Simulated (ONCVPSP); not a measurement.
# Pseudopotential generation for indium: ONCV, PBE

Do these settings give a usable potential? It is generated, then checked for transferability, scattering, ghosts and hardness.

The numbers are computed with ONCVPSP 4.0.1 (PBE, scalar-relativistic, spin-unpolarised reference atom).

### 1 Starting point

The settings as typed:

- element: indium (In, Z = 49)
- type: optimised norm-conserving Vanderbilt (ONCV)
- frozen core: [Ar] 3d10
- valence charge: 21
- reference configuration: 4s2 4p6 4d10 5s2 5p1
- partial waves: 4s+5s: rc 1.25 bohr, ncon 5, nbas 8, qcut 9.3 1/bohr, 2 projectors; 4p+5p: rc 1.40 bohr, ncon 4, nbas 7, qcut 9.2 1/bohr, 2 projectors; 4d: rc 1.10 bohr, ncon 3, nbas 7, qcut 9.6 1/bohr, 2 projectors, debl 1.8 Ha
- local potential: polynomial inside 0.90 bohr (lpopt 5, dvloc0 0 Ha)
- core correction: not asked for

The outer shells as boxes (Hund's rule for the drawing; the calculation is spin-unpolarised):

```
[Ar] core
3d [↑↓][↑↓][↑↓][↑↓][↑↓]
4s [↑↓]
4p [↑↓][↑↓][↑↓]
4d [↑↓][↑↓][↑↓][↑↓][↑↓]
5s [↑↓]
5p [↑ ][  ][  ]
```

An earlier all-electron run gives the scale for the radii.

All-electron outer shells of the reference configuration (PBE, scalar-relativistic, ld1.x):

| shell | level (eV) | outermost node (bohr) | outermost maximum (bohr) |
| --- | --- | --- | --- |
| 3p | -649.14 | 0.14 | 0.31 |
| 3d | -432.71 | – | 0.26 |
| 4s | -119.66 | 0.41 | 0.77 |
| 4p | -78.13 | 0.42 | 0.82 |
| 4d | -18.62 | 0.40 | 0.94 |
| 5s | -8.21 | 1.02 | 2.16 |
| 5p | -2.52 | 1.14 | 2.85 |

### 2 The generation run

In.dat reads:

```
# ATOM AND REFERENCE CONFIGURATION
# atsym  z   nc   nv     iexc    psfile
  In 49.00    6    5        4      upf
#
#   n    l    f
    1    0    2.00
    2    0    2.00
    2    1    6.00
    3    0    2.00
    3    1    6.00
    3    2   10.00
    4    0    2.00
    4    1    6.00
    4    2   10.00
    5    0    2.00
    5    1    1.00
#
# PSEUDOPOTENTIAL AND OPTIMIZATION
# lmax
    2
#
#   l,   rc,      ep,       ncon, nbas, qcut
    0    1.25    0.00    5    8    9.30
    1    1.40    0.00    4    7    9.20
    2    1.10    0.00    3    7    9.60
#
# LOCAL POTENTIAL
# lloc, lpopt,  rc(5),   dvloc0
    4    5    0.90    0.00
#
# VANDERBILT-KLEINMAN-BYLANDER PROJECTORs
# l, nproj, debl
    0    2    0.60
    1    2    3.80
    2    2    1.80
#
# MODEL CORE CHARGE
# icmod, fcfact, rcfact
    0    0.00    0.00
#
# LOG DERIVATIVE ANALYSIS
# epsh1, epsh2, depsh
   -6.00    5.00    0.04
#
# OUTPUT GRID
# rlmax, drl
    6.00    0.01
#
# TEST CONFIGURATIONS
# ncnf
    4
# nvcnf
#   n    l    f
    5
    4    0    2.00
    4    1    6.00
    4    2   10.00
    5    0    2.00
    5    1    0.00
#
    5
    4    0    2.00
    4    1    6.00
    4    2   10.00
    5    0    1.00
    5    1    0.00
#
    5
    4    0    2.00
    4    1    6.00
    4    2   10.00
    5    0    0.00
    5    1    0.00
#
    5
    4    0    2.00
    4    1    5.00
    4    2   10.00
    5    0    2.00
    5    1    1.00
#
```

Command:

```console
$ oncvpsp.x < In.dat > In.out
```

What the program wrote to In.out (without the consistency checks and plot data):

```text
ONCVPSP  (Optimized Norm-Conservinng Vanderbilt PSeudopotential)
scalar-relativistic version 4.0.1

#   n    l    f        energy (Ha)
    1    0    2.00    -1.0199550E+03
    2    0    2.00    -1.5271681E+02
    2    1    6.00    -1.3706868E+02
    3    0    2.00    -2.8979330E+01
    3    1    6.00    -2.3855262E+01
    3    2   10.00    -1.5901853E+01
    4    0    2.00    -4.3974108E+00
    4    1    6.00    -2.8712316E+00
    4    2   10.00    -6.8439220E-01
    5    0    2.00    -3.0176496E-01
    5    1    1.00    -9.2560952E-02

Reference configufation results
  iterations    22
  all-electron total energy (Ha)   -5.88163595D+03

Begin loop to  construct optimized pseudo wave functions
and semi-local pseudopoentials for all angular momenta

Calculating optimized projector #   1

 for l=   0

    Fraction of norm inside rc  0.911019
    Optimizing pswf for qcut=   9.29 a_B^-1,  ecut=  43.13 Ha
    Residual kinetic energy error=  4.25D-04 Ha

    Energy error per electron        Cutoff
         Ha          eV             Ha
         0.01000     0.27211       32.78
         0.00100     0.02721       40.02
         0.00010     0.00272       91.41
         0.00001     0.00027      112.84

Calculating optimized projector #   2

 for l=   0

    Fraction of norm inside rc  0.045580
    Optimizing pswf for qcut=   9.29 a_B^-1,  ecut=  43.13 Ha
    Residual kinetic energy error=  1.17D-04 Ha

    Energy error per electron        Cutoff
         Ha          eV             Ha
         0.01000     0.27211       26.78
         0.00100     0.02721       36.17
         0.00010     0.00272       43.97
         0.00001     0.00027       98.05

Calculating optimized projector #   1

 for l=   1

    Fraction of norm inside rc  0.916637
    Optimizing pswf for qcut=   9.21 a_B^-1,  ecut=  42.45 Ha
    Residual kinetic energy error=  2.40D-06 Ha

    Energy error per electron        Cutoff
         Ha          eV             Ha
         0.01000     0.27211       17.16
         0.00100     0.02721       21.08
         0.00010     0.00272       26.01
         0.00001     0.00027       38.03

Calculating optimized projector #   2

 for l=   1

    Fraction of norm inside rc  0.023609
    Optimizing pswf for qcut=   9.21 a_B^-1,  ecut=  42.45 Ha
    Residual kinetic energy error=  2.04D-06 Ha

    Energy error per electron        Cutoff
         Ha          eV             Ha
         0.01000     0.27211       11.97
         0.00100     0.02721       16.78
         0.00010     0.00272       21.05
         0.00001     0.00027       36.85

   Wellstate for l =  2  n =  5
     eigenvalue =   1.1156
     asymptotic potential =   1.6156
     half-point radius =  2.7915

Calculating optimized projector #   1

 for l=   2

    Fraction of norm inside rc  0.507506
    Optimizing pswf for qcut=   9.58 a_B^-1,  ecut=  45.93 Ha
    Residual kinetic energy error=  1.04D-04 Ha

    Energy error per electron        Cutoff
         Ha          eV             Ha
         0.01000     0.27211       31.28
         0.00100     0.02721       39.14
         0.00010     0.00272       46.60
         0.00001     0.00027      140.55

Calculating optimized projector #   2

 for l=   2

    Fraction of norm inside rc  0.102129
    Optimizing pswf for qcut=   9.58 a_B^-1,  ecut=  45.93 Ha
    Residual kinetic energy error=  6.38D-05 Ha

    Energy error per electron        Cutoff
         Ha          eV             Ha
         0.01000     0.27211       28.34
         0.00100     0.02721       37.47
         0.00010     0.00272       44.58
         0.00001     0.00027       64.59

Construct Vanderbilt / Kleinmman-Bylander projectors

B matrix Hermiticity error, ll=   0
   1   2    6.6019E-04

  Orthonormal projector coefficients  2.4262E+01  2.9381E+00

B matrix Hermiticity error, ll=   1
   1   2    2.6543E-04

  Orthonormal projector coefficients  1.2691E+01  1.9619E+00

B matrix Hermiticity error, ll=   2
   1   2    2.9072E-04

  Orthonormal projector coefficients  5.9255E+00  1.1365E+00

Pseudoatom total energy -190.057098

Diagnostic tests using Vanderbilt-Kleinman-Bylander pseudopotentials
  1 or more projectors used as specified by nproj input data

   l    rcore       rmatch      e in        delta e   norm test  slope test

   0   1.2537708   1.2918380  -4.3974108   0.0000001   1.0002472   1.0002444
   0   1.2537708   1.2918380  -0.3017650   0.0000132   1.0000829   1.0000695

   1   1.4046877   1.4473371  -2.8712316  -0.0000011   1.0002129   1.0002190
   1   1.4046877   1.4473371  -0.0925610   0.0000057   1.0000775   1.0000656

   2   1.1057592   1.1393324  -0.6843922  -0.0000254   1.0001470   1.0001175
   2   1.1057592   1.1393324   1.1156078   0.0000120   1.0003923   1.0003923

 Testing for bound ghosts
   n   l    E NL Schr. Eq   E Basis Diag.   E Cutoff

   1   0       -4.397411       -4.397408    167.92
   2   0       -0.301752       -0.165678    167.92

   2   1       -2.871233       -2.871229    113.55
   3   1       -0.092555        0.086706    113.55

   3   2       -0.684418       -0.674409    210.66

 Testing for highly-localized positive-energy ghosts
       l    <radius>/rc     E Basis Diag.   E Cutoff

       0        0.373479        9.381398    167.92  WARNING - GHOST(+)

Test configuration 0

   n   l     f        eae           eps        diff
   1   0  2.0000-1019.95496395
   2   0  2.0000 -152.71680934
   2   1  6.0000 -137.06867834
   3   0  2.0000  -28.97933047
   3   1  6.0000  -23.85526208
   3   2 10.0000  -15.90185308
   4   0  2.0000   -4.39741076   -4.39741063    1.30D-07
   4   1  6.0000   -2.87123162   -2.87123267   -1.06D-06
   4   2 10.0000   -0.68439220   -0.68441757   -2.54D-05
   5   0  2.0000   -0.30176496   -0.30175175    1.32D-05
   5   1  1.0000   -0.09256095   -0.09255524    5.72D-06

    Total energies and differences
      AE_ref= -5.88163595D+03  AE_tst= -5.88163595D+03  dif=  0.00D+00
      PS_ref= -1.90057098D+02  PS_tst= -1.90057098D+02  dif=  1.59D-12
      PSP excitation error= -1.59D-12

Test configuration 1

   n   l     f        eae           eps        diff
   1   0  2.0000-1020.23088656
   2   0  2.0000 -152.99126966
   2   1  6.0000 -137.34330486
   3   0  2.0000  -29.25359294
   3   1  6.0000  -24.12953529
   3   2 10.0000  -16.17605630
   4   0  2.0000   -4.67171257   -4.67180263   -9.01D-05
   4   1  6.0000   -3.14569823   -3.14576906   -7.08D-05
   4   2 10.0000   -0.95816598   -0.95819564   -2.97D-05
   5   0  2.0000   -0.54849627   -0.54848034    1.59D-05

    Total energies and differences
      AE_ref= -5.88163595D+03  AE_tst= -5.88143885D+03  dif=  1.97D-01
      PS_ref= -1.90057098D+02  PS_tst= -1.89859958D+02  dif=  1.97D-01
      PSP excitation error= -3.90D-05

Test configuration 2

   n   l     f        eae           eps        diff
   1   0  2.0000-1020.62443740
   2   0  2.0000 -153.38008447
   2   1  6.0000 -137.73238653
   3   0  2.0000  -29.64280069
   3   1  6.0000  -24.51873439
   3   2 10.0000  -16.56498989
   4   0  2.0000   -5.06106775   -5.06131303   -2.45D-04
   4   1  6.0000   -3.53499747   -3.53515511   -1.58D-04
   4   2 10.0000   -1.34244364   -1.34247777   -3.41D-05
   5   0  1.0000   -0.86991953   -0.86991756    1.98D-06

    Total energies and differences
      AE_ref= -5.88163595D+03  AE_tst= -5.88073196D+03  dif=  9.04D-01
      PS_ref= -1.90057098D+02  PS_tst= -1.89152960D+02  dif=  9.04D-01
      PSP excitation error= -1.56D-04

Test configuration 3

psatom: WARNING lschvkbb convergence error n,l,iter=   3   1   4
ea(ii),et,emin,emax -1.001221E-01 -1.101343E-01 -1.101343E-01 -1.101343E-01
run_config: WARNING for fully non-local PS atom, stg. 1
 WARNING no output for configuration 4

Test configuration 4

   n   l     f        eae           eps        diff
   1   0  2.0000-1020.65935295
   2   0  2.0000 -153.37669316
   2   1  6.0000 -137.73297431
   3   0  2.0000  -29.62626539
   3   1  6.0000  -24.50244558
   3   2 10.0000  -16.54812368
   4   0  2.0000   -4.98014296   -4.98286437   -2.72D-03
   4   1  5.0000   -3.44017403   -3.44368500   -3.51D-03
   4   2 10.0000   -1.20938161   -1.20959951   -2.18D-04
   5   0  2.0000   -0.64334776   -0.64336718   -1.94D-05
   5   1  1.0000   -0.37389832   -0.37400190   -1.04D-04

    Total energies and differences
      AE_ref= -5.88163595D+03  AE_tst= -5.87848970D+03  dif=  3.15D+00
      PS_ref= -1.90057098D+02  PS_tst= -1.86907253D+02  dif=  3.15D+00
      PSP excitation error= -3.60D-03
```

Run time: 4.1 s. Hardware: 1 thread, shared host.

Partial waves on a coarse radial grid (AE all-electron, PS pseudo):

```csv
r (bohr),4s AE,4s PS,4d AE,4d PS
0.070,0.4185,0.0310,-0.1444,0.0025
0.140,0.0946,0.0818,-0.4145,0.0194
0.210,-0.5528,0.1664,-0.5128,0.0619
0.280,-0.7008,0.2903,-0.4122,0.1358
0.350,-0.4196,0.4487,-0.1922,0.2402
0.420,0.0430,0.6295,0.0705,0.3678
0.490,0.5013,0.8148,0.3243,0.5070
0.560,0.8654,0.9852,0.5428,0.6445
0.630,1.1083,1.1219,0.7156,0.7680
0.700,1.2376,1.2110,0.8417,0.8682
0.770,1.2751,1.2456,0.9252,0.9400
0.840,1.2455,1.2267,0.9725,0.9817
0.910,1.1724,1.1640,0.9911,0.9963
0.980,1.0736,1.0710,0.9875,0.9894
1.050,0.9632,0.9626,0.9676,0.9678
1.120,0.8506,0.8503,0.9363,0.9362
1.190,0.7418,0.7416,0.8973,0.8972
1.260,0.6405,0.6403,0.8535,0.8534
1.330,0.5486,0.5484,0.8071,0.8069
1.400,0.4668,0.4667,0.7595,0.7594
1.470,0.3950,0.3949,0.7122,0.7120
1.540,0.3328,0.3327,0.6657,0.6656
1.610,0.2792,0.2792,0.6208,0.6207
1.680,0.2336,0.2335,0.5777,0.5776
1.750,0.1948,0.1948,0.5367,0.5367
1.820,0.1621,0.1621,0.4980,0.4980
```

### 3 Transferability, from the output's test configurations

1 test gave no usable energy difference (4s2 4p6 4d10 5s0 5p0).

The tests as a table, with energies relative to 4s2 4p6 4d10 5s2 5p1.

```tsv
valence configuration	charge	ΔE all-electron (eV)	error AE − PS (meV)
4s2 4p6 4d10 5s2 5p0	+1	5.363	-1.1
4s2 4p6 4d10 5s1 5p0	+2	24.599	-4.2
4s2 4p5 4d10 5s2 5p1	+1	85.614	-98
```

### 4 Logarithmic derivatives

Taken from the files of the generation run. The phase is arctan(r·R′/R) of the radial function R, unwrapped, with energies in Ha. A pole is an energy at which the radial function vanishes at the test radius. The pseudo phase is shifted by a multiple of π to meet the all-electron one at the reference energy. Levels narrower than the energy grid can be missing from the poles. The last column is the largest difference on the grid between −0.5 and +0.5 Ha.

| channel | radius (bohr) | reference (Ha) | poles AE | poles PS | window around the reference with phases within 0.05 rad (Ha) | largest difference near zero (rad) |
| --- | --- | --- | --- | --- | --- | --- |
| s | 1.27 | -0.30 | -3.24 | -3.24 | the whole range | 0.000 |
| p | 1.42 | -0.09 | -2.08 | -2.08 | the whole range | 0.000 |
| d | 1.12 | -0.68 | 3.23 | 3.23 | the whole range | 0.000 |

Phases (rad) along the scan:

```
E (Ha)    d AE    d PS    s AE    s PS
 -5.96   1.119   1.118   0.438   0.438
 -5.40   1.068   1.067  -0.404  -0.404
 -4.84   1.000   1.000  -1.070  -1.070
 -4.28   0.907   0.906  -1.353  -1.353
 -3.72   0.771   0.770  -1.494  -1.494
 -3.16   0.563   0.562  -1.581  -1.581
 -2.60   0.243   0.243  -1.643  -1.643
 -2.04  -0.186  -0.186  -1.695  -1.695
 -1.48  -0.610  -0.610  -1.742  -1.742
 -0.92  -0.919  -0.919  -1.789  -1.789
 -0.36  -1.121  -1.121  -1.840  -1.840
  0.20  -1.254  -1.254  -1.901  -1.901
  0.76  -1.348  -1.348  -1.977  -1.977
  1.32  -1.418  -1.418  -2.081  -2.081
  1.88  -1.473  -1.473  -2.233  -2.233
  2.44  -1.518  -1.518  -2.472  -2.474
  3.00  -1.556  -1.556  -2.850  -2.855
  3.56  -1.591  -1.591  -3.340  -3.349
  4.12  -1.623  -1.623  -3.766  -3.777
  4.68  -1.654  -1.654  -4.045  -4.055
```

### 5 Plane-wave cutoff and ghosts

From the same output: the cutoffs (Ha) at which the residual kinetic energy of the hardest occupied pseudo-wave falls to 1 and 0.1 mHa per electron are 40 Ha and 91 Ha.

The program's own ghost test: no bound ghost flagged; GHOST(+) flagged for s at 255.3 eV.

Cutoff (Ha) at which the first wave of each channel reaches a given error (Ha per electron):

| error | s | p | d |
| --- | --- | --- | --- |
| 1.0e-02 | 32.8 | 17.2 | 31.3 |
| 3.2e-03 | 36.6 | 19.2 | 35.4 |
| 1.0e-03 | 40.0 | 21.1 | 39.1 |
| 3.2e-04 | 46.7 | 22.9 | 42.5 |
| 1.0e-04 | 91.4 | 26.0 | 46.6 |
| 3.2e-05 | 104.3 | 34.2 | 68.0 |
| 1.0e-05 | 112.8 | 38.0 | 140.5 |

### 6 Results

| quantity | value |
| --- | --- |
| cutoffs for 1 and 0.1 mHa per electron, occupied waves | 40 Ha and 91 Ha |
| bound ghosts | none found |
| GHOST(+) flags | s at 255 eV |
| largest test error (AE − PS) | -98 meV, for 4s2 4p5 4d10 5s2 5p1 (1 test unsolved) |
| largest phase difference near zero energy, channels read | 0.000 rad |

**Reading.** The worst unpolarised test, 4s2 4p5 4d10 5s2 5p1, is off by 98 meV on 85.6 eV; by total energies transferability rates as fair where solved. That test lies far up in energy; among those under 40 eV, nearer to bonding, the largest error is 4.2 meV. Of the tests 1 gave no usable energy difference, which is a warning in itself. It counts as hard, with 40 Ha needed at the looser tolerance. It is free of bound ghosts as far as tested. Near zero energy the phases of the channels with partial waves agree within 0.001 rad. The program also flags highly localised states, GHOST(+) (s). These are tests on the free atom; a crystal test is still owed.
